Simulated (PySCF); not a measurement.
# TbF6 (-2): ligand-field states, part 2 of 2

PySCF 2.14.0. Atoms count from 0. Earlier steps stand in the parts before.

## 5. Ligand-field states: state-averaged CASSCF (axial bond length × 1.05) in water

The job: settings as JSON, then the geometry in Å.

```
{"job": {"kind": "lf", "basis": {"metal": "x2c-TZVPall", "ligand": "x2c-SVPall"}, "nevpt": false, "solvent": "water", "roots": {"8": 1, "6": 48, "4": 120, "2": 113}, "reuse": true}, "charge": -2, "metal": "Tb", "open_shell": "f7"}
Tb     0.000000     0.000000     0.000000
F      0.000000     0.000000     2.163000
F      0.000000     0.000000    -2.163000
F      2.060000     0.000000     0.000000
F     -2.060000     0.000000     0.000000
F      0.000000     2.060000     0.000000
F     -0.000000    -2.060000     0.000000
```

Level: state-averaged CASSCF of the metal f shell, state-interaction spin-orbit coupling.

Log:

```text
basis functions 188, electrons 121, active (7e, 7o)
start from the orbitals of the previous structure
stage 1: DIIS on the effective Fock matrix, level shift 0.30
cycle   1  E = -12300.2394936846  dE = -1.230e+04  max|g| = 2.125e+01
cycle   2  E = -12301.7755434740  dE = -1.536e+00  max|g| = 5.415e-01
cycle   3  E = -12301.4922365438  dE =  2.833e-01  max|g| = 4.192e-01
cycle   4  E = -12301.7757359052  dE = -2.835e-01  max|g| = 2.198e-01
cycle   5  E = -12299.9426539752  dE =  1.833e+00  max|g| = 1.767e+00
cycle   6  E = -12295.1607409211  dE =  4.782e+00  max|g| = 2.893e+00
cycle   7  E = -12292.0895802183  dE =  3.071e+00  max|g| = 3.870e+00
cycle   8  E = -12290.5178393292  dE =  1.572e+00  max|g| = 3.975e+00
cycle   9  E = -12288.3578365764  dE =  2.160e+00  max|g| = 4.301e+00
cycle  10  E = -12287.3554997296  dE =  1.002e+00  max|g| = 4.241e+00
cycle  11  E = -12287.9892130302  dE = -6.337e-01  max|g| = 4.346e+00
cycle  12  E = -12289.3022082364  dE = -1.313e+00  max|g| = 4.309e+00
cycle  13  E = -12289.3028116640  dE = -6.034e-04  max|g| = 4.293e+00
cycle  14  E = -12288.6103326349  dE =  6.925e-01  max|g| = 4.253e+00
cycle  15  E = -12298.0706138049  dE = -9.460e+00  max|g| = 1.916e+00
stage 2: quasi-Newton rotations from the point of smallest gradient
cycle  17  E = -12301.9151087398  dE = -1.394e-01  max|g| = 2.144e-01
cycle  18  E = -12301.9296858639  dE = -1.458e-02  max|g| = 5.003e-02
cycle  19  E = -12301.9308837297  dE = -1.198e-03  max|g| = 8.463e-03
cycle  20  E = -12301.9309555750  dE = -7.185e-05  max|g| = 6.723e-03
cycle  21  E = -12301.9309840864  dE = -2.851e-05  max|g| = 1.093e-03
cycle  22  E = -12301.9309849528  dE = -8.664e-07  max|g| = 3.934e-04
cycle  23  E = -12301.9309851013  dE = -1.485e-07  max|g| = 7.185e-05
cycle  24  E = -12301.9309851063  dE = -5.002e-09  max|g| = 1.458e-05
cycle  25  E = -12301.9309851067  dE = -4.457e-10  max|g| = 5.823e-06
converged average energy = -12301.9309851067

 mult deg   label        CASSCF/cm-1   NEVPT2/cm-1
   8   1   8A1u                0.0
   6   1   6A2u            43478.8
   6   2   6Eu             43488.4
   6   2   6Eu             46374.2
   6   1   6B2u            46393.7
   6   1   6A1u            46422.6
   6   2   6Eu             46462.9
   6   1   6B1u            46470.5
   6   1   6A2u            46482.1
   6   1   6B2u            46489.7
   6   1   6A1u            46493.8
   6   1   6B1u            46497.7
   6   2   6Eu             46511.9
   6   1   6B2u            52035.7
   6   1   6B1u            52035.7
   6   2   6Eu             52045.8
   6   1   6A1u            52104.1
   6   1   6B2u            69575.2
   6   2   6Eu             69762.6
   6   1   6A1u            69768.2
   6   1   6A2u            69918.0
   6   2   6Eu             70084.9
   6   1   6B1u            70133.9
   6   1   6A1u            70174.6
   4   1   4B2u            71142.8
   4   1   4A1u            71173.8
   4   2   4Eu             71179.5
   6   1   6B1u            71189.7
   4   1   4B1u            71221.2
   4   1   4A2u            71272.5
   4   2   4Eu             71280.5
   4   1   4B1u            71298.9
   4   2   4Eu             71305.5
   4   1   4A1u            71312.8
   4   2   4Eu             71316.6
   4   1   4B2u            71317.3
   6   2   6Eu             71328.8
   4   1   4B2u            71334.8
   4   2   4Eu             71339.1
   4   1   4A2u            71341.9
   4   1   4A1u            71342.0
   4   1   4B1u            71349.5
   4   2   4Eu             71356.3
   4   1   4A1u            71360.2
   4   1   4B2u            71366.7
   4   1   4B1u            71371.6
   6   1   6A2u            71419.6
   6   2   6Eu             71834.5
   6   1   6B2u            71981.5
   4   1   4A1u            74120.6
   4   1   4A2u            74144.0
   4   2   4Eu             74203.6
   4   1   4B1u            74212.5
   4   2   4Eu             74440.5
   4   1   4A2u            74451.7
   4   2   4Eu             74523.5
   4   1   4B2u            74602.1
   4   2   4Eu             75310.1
   4   1   4B2u            75346.8
   4   1   4A1u            75361.4

spin-orbit levels / cm-1
      0.00  x2  8A1u 0.98
      0.54  x2  8A1u 0.98
      0.84  x2  8A1u 0.98
      0.96  x2  8A1u 0.98
  41877.73  x2  6A2u 0.44 6Eu 0.35 6Eu 0.07
  41880.06  x2  6Eu 0.42 6A2u 0.37 6Eu 0.04
  41932.75  x2  6Eu 0.52 6A2u 0.27 6A1u 0.05
  42021.86  x2  6Eu 0.78 6Eu 0.06 4B2u 0.03
  42518.93  x2  6Eu 0.70 6A2u 0.16 6Eu 0.06
  42544.27  x2  6Eu 0.85 6B1u 0.03 6B2u 0.03
  42608.09  x2  6A2u 0.57 6Eu 0.29 6Eu 0.05
  43182.01  x2  6Eu 0.61 6A2u 0.31 6Eu 0.03
  43228.51  x2  6Eu 0.53 6A2u 0.38
  45565.06  x2  6Eu 0.27 6Eu 0.23 6A1u 0.15
  45690.76  x2  6Eu 0.26 6B1u 0.12 6B2u 0.12
  45704.37  x2  6Eu 0.23 6Eu 0.17 6A2u 0.12
  45774.59  x2  6Eu 0.16 6Eu 0.16 6B2u 0.13
  46084.37  x2  6Eu 0.21 6Eu 0.19 6Eu 0.14
  46090.42  x2  6Eu 0.21 6B1u 0.18 6B2u 0.12
  46164.79  x2  6Eu 0.20 6A1u 0.15 6Eu 0.13
  46171.57  x2  6Eu 0.19 6B1u 0.17 6Eu 0.14
  46223.99  x2  6Eu 0.21 6B2u 0.18 6B1u 0.14
  46337.17  x2  6Eu 0.51 6B1u 0.17 6B2u 0.09
  46342.85  x2  6Eu 0.36 6B2u 0.18 6A2u 0.11
  46352.04  x2  6B2u 0.29 6Eu 0.22 6B1u 0.18
  46362.28  x2  6Eu 0.25 6A2u 0.17 6Eu 0.16
  46370.70  x2  6Eu 0.29 6B2u 0.14 6Eu 0.13
  46375.15  x2  6Eu 0.36 6A1u 0.20 6A2u 0.13
  46389.93  x2  6B2u 0.37 6B1u 0.31 6B1u 0.13
  46410.17  x2  6Eu 0.37 6A1u 0.29 6B1u 0.18
```

Run time: 36 s. Hardware: 1 thread of Arm Neoverse V1, shared host; peak memory 0.75 GiB.

From this job:

```csv
quantity,value
spin-orbit constant ζ,1838 cm⁻¹
```

Powder susceptibility:

```csv
T (K),χT (cm³ K/mol),μ(eff)
2,7.819,7.91
20,7.838,7.92
100,7.839,7.92
300,7.839,7.92
```

## 6. Ligand-field states: state-averaged CASSCF (axial bond length × 1.1) in water

The job, as its differences from that of step 5:

```diff
@@ -2,4 +2,4 @@
 Tb     0.000000     0.000000     0.000000
-F      0.000000     0.000000     2.163000
-F      0.000000     0.000000    -2.163000
+F      0.000000     0.000000     2.266000
+F      0.000000     0.000000    -2.266000
 F      2.060000     0.000000     0.000000
```

With the program's defaults for keys left out, this is: state-averaged CASSCF of the metal f shell, state-interaction spin-orbit coupling.

Log:

```text
basis functions 188, electrons 121, active (7e, 7o)
start from the orbitals of the previous structure
stage 1: DIIS on the effective Fock matrix, level shift 0.30
cycle   1  E = -12301.6759120455  dE = -1.230e+04  max|g| = 1.112e+01
cycle   2  E = -12301.9044685748  dE = -2.286e-01  max|g| = 2.106e-01
cycle   3  E = -12301.8955888155  dE =  8.880e-03  max|g| = 1.567e-01
cycle   4  E = -12301.4422332134  dE =  4.534e-01  max|g| = 8.814e-01
cycle   5  E = -12301.8619864262  dE = -4.198e-01  max|g| = 1.410e-01
cycle   6  E = -12301.2201184424  dE =  6.419e-01  max|g| = 1.051e+00
cycle   7  E = -12301.7275342926  dE = -5.074e-01  max|g| = 3.202e-01
cycle   8  E = -12301.3457276571  dE =  3.818e-01  max|g| = 8.893e-01
cycle   9  E = -12301.6339052786  dE = -2.882e-01  max|g| = 4.174e-01
cycle  10  E = -12301.3942964642  dE =  2.396e-01  max|g| = 8.420e-01
cycle  11  E = -12301.6115202792  dE = -2.172e-01  max|g| = 4.014e-01
cycle  12  E = -12301.4219543829  dE =  1.896e-01  max|g| = 8.081e-01
cycle  13  E = -12301.4147142781  dE =  7.240e-03  max|g| = 5.178e-01
cycle  14  E = -12301.4690655647  dE = -5.435e-02  max|g| = 7.079e-01
cycle  15  E = -12301.4253963499  dE =  4.367e-02  max|g| = 5.613e-01
stage 2: quasi-Newton rotations from the point of smallest gradient
cycle  17  E = -12301.9150891712  dE = -5.310e-02  max|g| = 3.860e-02
cycle  18  E = -12301.9173531000  dE = -2.264e-03  max|g| = 3.894e-02
cycle  19  E = -12301.9182812708  dE = -9.282e-04  max|g| = 1.017e-02
cycle  20  E = -12301.9183390979  dE = -5.783e-05  max|g| = 8.057e-04
cycle  21  E = -12301.9183427610  dE = -3.663e-06  max|g| = 4.935e-04
cycle  22  E = -12301.9183432184  dE = -4.574e-07  max|g| = 1.797e-04
cycle  23  E = -12301.9183432516  dE = -3.324e-08  max|g| = 5.114e-05
cycle  24  E = -12301.9183432551  dE = -3.471e-09  max|g| = 1.103e-05
cycle  25  E = -12301.9183432553  dE = -2.110e-10  max|g| = 2.844e-06
converged average energy = -12301.9183432553

 mult deg   label        CASSCF/cm-1   NEVPT2/cm-1
   8   1   8A1u                0.0
   6   2   6Eu             43496.8
   6   1   6A2u            43498.2
   6   2   6Eu             46397.3
   6   1   6B2u            46428.0
   6   1   6A1u            46446.8
   6   2   6Eu             46477.6
   6   1   6B1u            46485.7
   6   1   6A2u            46507.5
   6   1   6B2u            46508.2
   6   1   6A1u            46510.7
   6   1   6B1u            46518.0
   6   2   6Eu             46545.3
   6   1   6B1u            52020.6
   6   1   6B2u            52057.2
   6   2   6Eu             52087.9
   6   1   6A1u            52155.9
   6   1   6B2u            69429.7
   6   2   6Eu             69692.9
   6   1   6A1u            69788.4
   6   1   6A2u            69900.4
   6   1   6B1u            70123.9
   6   2   6Eu             70142.1
   6   1   6A1u            70232.6
   4   1   4B2u            71148.3
   4   1   4A1u            71199.6
   4   2   4Eu             71211.9
   4   1   4B1u            71271.1
   6   1   6B1u            71274.5
   4   1   4A2u            71298.9
   4   2   4Eu             71301.7
   6   2   6Eu             71313.1
   4   1   4B1u            71318.9
   4   1   4A1u            71332.1
   4   2   4Eu             71334.0
   4   1   4B2u            71340.2
   4   2   4Eu             71354.0
   4   1   4B2u            71368.5
   4   1   4A1u            71369.4
   4   2   4Eu             71372.0
   4   1   4A2u            71378.2
   4   1   4B1u            71379.2
   4   2   4Eu             71390.1
   4   1   4A1u            71396.5
   4   1   4B2u            71432.3
   4   1   4B1u            71433.4
   6   1   6A2u            71461.2
   6   2   6Eu             71968.6
   6   1   6B2u            72135.3
   4   1   4A1u            74144.9
   4   1   4A2u            74172.4
   4   2   4Eu             74273.9
   4   1   4B1u            74299.6
   4   2   4Eu             74464.8
   4   1   4A2u            74486.9
   4   2   4Eu             74527.9
   4   1   4B2u            74641.2
   4   2   4Eu             75356.4
   4   1   4A1u            75385.9
   4   1   4B2u            75422.3

spin-orbit levels / cm-1
      0.00  x2  8A1u 0.98
      0.89  x2  8A1u 0.98
      1.41  x2  8A1u 0.98
      1.65  x2  8A1u 0.98
  41843.15  x2  6A2u 0.43 6Eu 0.37 6Eu 0.07
  41866.61  x2  6Eu 0.41 6A2u 0.38 6Eu 0.04
  41956.09  x2  6Eu 0.51 6A2u 0.28 6A1u 0.05
  42098.26  x2  6Eu 0.78 6Eu 0.06 4B2u 0.03
  42517.91  x2  6Eu 0.76 6A2u 0.10 6Eu 0.06
  42526.62  x2  6Eu 0.86 6B1u 0.03 6B2u 0.03
  42658.55  x2  6A2u 0.57 6Eu 0.30 6Eu 0.05
  43191.50  x2  6Eu 0.56 6A2u 0.36 6Eu 0.03
  43267.53  x2  6Eu 0.51 6A2u 0.41
  45591.73  x2  6Eu 0.28 6Eu 0.23 6A1u 0.14
  45706.33  x2  6Eu 0.27 6B1u 0.11 6B2u 0.10
  45728.06  x2  6Eu 0.22 6Eu 0.18 6A2u 0.12
  45796.45  x2  6Eu 0.17 6Eu 0.15 6B2u 0.14
  46123.67  x2  6Eu 0.21 6Eu 0.18 6Eu 0.14
  46124.99  x2  6Eu 0.23 6B1u 0.14 6B2u 0.13
  46200.43  x2  6Eu 0.20 6A1u 0.16 6Eu 0.14
  46220.35  x2  6Eu 0.18 6B1u 0.18 6Eu 0.14
  46293.36  x2  6Eu 0.26 6B2u 0.21 6B1u 0.12
  46360.92  x2  6Eu 0.51 6B1u 0.18 6B2u 0.08
  46368.57  x2  6Eu 0.36 6A2u 0.19 6A1u 0.08
  46383.98  x2  6Eu 0.29 6A2u 0.18 6Eu 0.12
  46390.00  x2  6B2u 0.24 6Eu 0.18 6B1u 0.12
  46396.75  x2  6Eu 0.29 6B2u 0.15 6A1u 0.11
  46399.91  x2  6Eu 0.42 6A1u 0.16 6B2u 0.15
  46408.73  x2  6B2u 0.37 6B1u 0.34 6B1u 0.09
  46435.45  x2  6Eu 0.39 6A1u 0.30 6B1u 0.17
```

Run time: 35 s. Hardware: 1 thread of Arm Neoverse V1, shared host; peak memory 0.76 GiB.

In short:

```csv
quantity,value
spin-orbit constant ζ,1839 cm⁻¹
```

Powder susceptibility:

```csv
T (K),χT (cm³ K/mol),μ(eff)
2,7.782,7.89
20,7.838,7.92
100,7.839,7.92
300,7.839,7.92
```

## 7. The runs side by side

From the CASSCF states (cm⁻¹; the spread is that of the fitted one-electron ligand-field levels):

```csv
step,setting,ground state,next state,orbital spread,ζ,"μ(eff), 300 K"
2,as given,8A1u,6T1u at 43435,2240,1836,7.92
3,axial bond length × 0.9,8A1u,6Eu at 42882,4411,1826,7.92
4,axial bond length × 0.95,8A1u,6Eu at 43282,3072,1832,7.92
5,axial bond length × 1.05,8A1u,6A2u at 43479,2292,1838,7.92
6,axial bond length × 1.1,8A1u,6Eu at 43497,2381,1839,7.92
```

## 8. What came out

This closing draws on all 2 parts.

```
                                                                 quantity       value
           spin-orbit constant ζ (step 2, state-averaged CASSCF in water)   1836 cm⁻¹
        ground multiplicity, μ(eff) at 300 K (step 2, 6 donors at 2.06 Å)  8, 7.92 μB
ground multiplicity, μ(eff) at 300 K (step 3, 6 donors at 1.85 to 2.06 Å)  8, 7.92 μB
ground multiplicity, μ(eff) at 300 K (step 4, 6 donors at 1.96 to 2.06 Å)  8, 7.92 μB
ground multiplicity, μ(eff) at 300 K (step 5, 6 donors at 2.06 to 2.16 Å)  8, 7.92 μB
ground multiplicity, μ(eff) at 300 K (step 6, 6 donors at 2.06 to 2.27 Å)  8, 7.92 μB
```

What this shows: In step 2, χT goes from 7.84 at 2 K to 7.84 cm³ K/mol at 300 K: nearly flat, so one level governs the whole range. The spread of the ligand-field levels runs from 2240 cm⁻¹ (as given) to 4411 cm⁻¹ (axial bond length × 0.9); μ(eff) at 300 K: 7.92 μB.
